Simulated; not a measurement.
# TlF: the cost of one run

The runs shown are made with an electronic-structure code. G0W0, plane waves. All values are calculated for a non-magnetic cell, which may be hypothetical.

2 further runs of the same task are left out: 1 for a known fault of the program, 1 that didn't finish. Runs told in other sessions of the task aren't counted.

### 1 Starting point

The cell was relaxed beforehand with r2SCAN.

The symmetry is Pm-3m (No. 221, cubic); conventional cell a = 3.360 Å, 18.97 Å³ an atom. Near Tl stand 8 F at 2.91 Å; near F stand 8 Tl at 2.91 Å.

Coordinates:

Space group Pm-3m (No. 221). a = 3.360 Å, b = 3.360 Å, c = 3.360 Å, α = 90.00°, β = 90.00°, γ = 90.00°
```csv
atom,site,symmetry,x,y,z
Tl,1a,m-3m,0.0000,0.0000,0.0000
F,1b,m-3m,0.5000,0.5000,0.5000
```

### 2 From PBE, 60 empty bands, 80 eV, plasmon_pole_fit_frequency 5

input.yaml reads:

```yaml
crystal:
  lattice:
    - [3.3600774472, 0.0, 0.0]
    - [0.0, 3.3600774472, 0.0]
    - [0.0, 0.0, 3.3600774472]
  atoms:
    - { symbol: Tl, position: [0.0, 0.0, 0.0] }
    - { symbol: F, position: [0.5, 0.5, 0.5] }
kpoints:
  mp_grid: { grid: [4, 4, 4] }
hamiltonian:
  xc: pbe
scf:
  occupations: { method: fixed }
gw:
  n_empty_bands: 60
  ecut_chi: 80
  qp_bands: [v1, c1]
  qp_kpoints: band_edges
  screening: { model: godby_needs }
  plasmon_pole_fit_frequency: 5
```

The run is started by

```bash
$ dft run input.yaml --threads 4 --pin off --max-ram 3686MiB --backend cpu --events-out ev --progress --plain --runs-dir out
```

**Question.** How long does this run take on 4 threads of Arm Neoverse N1, shared host, and how much memory does it need?

About 3 s, with a peak of 0.29 GiB.
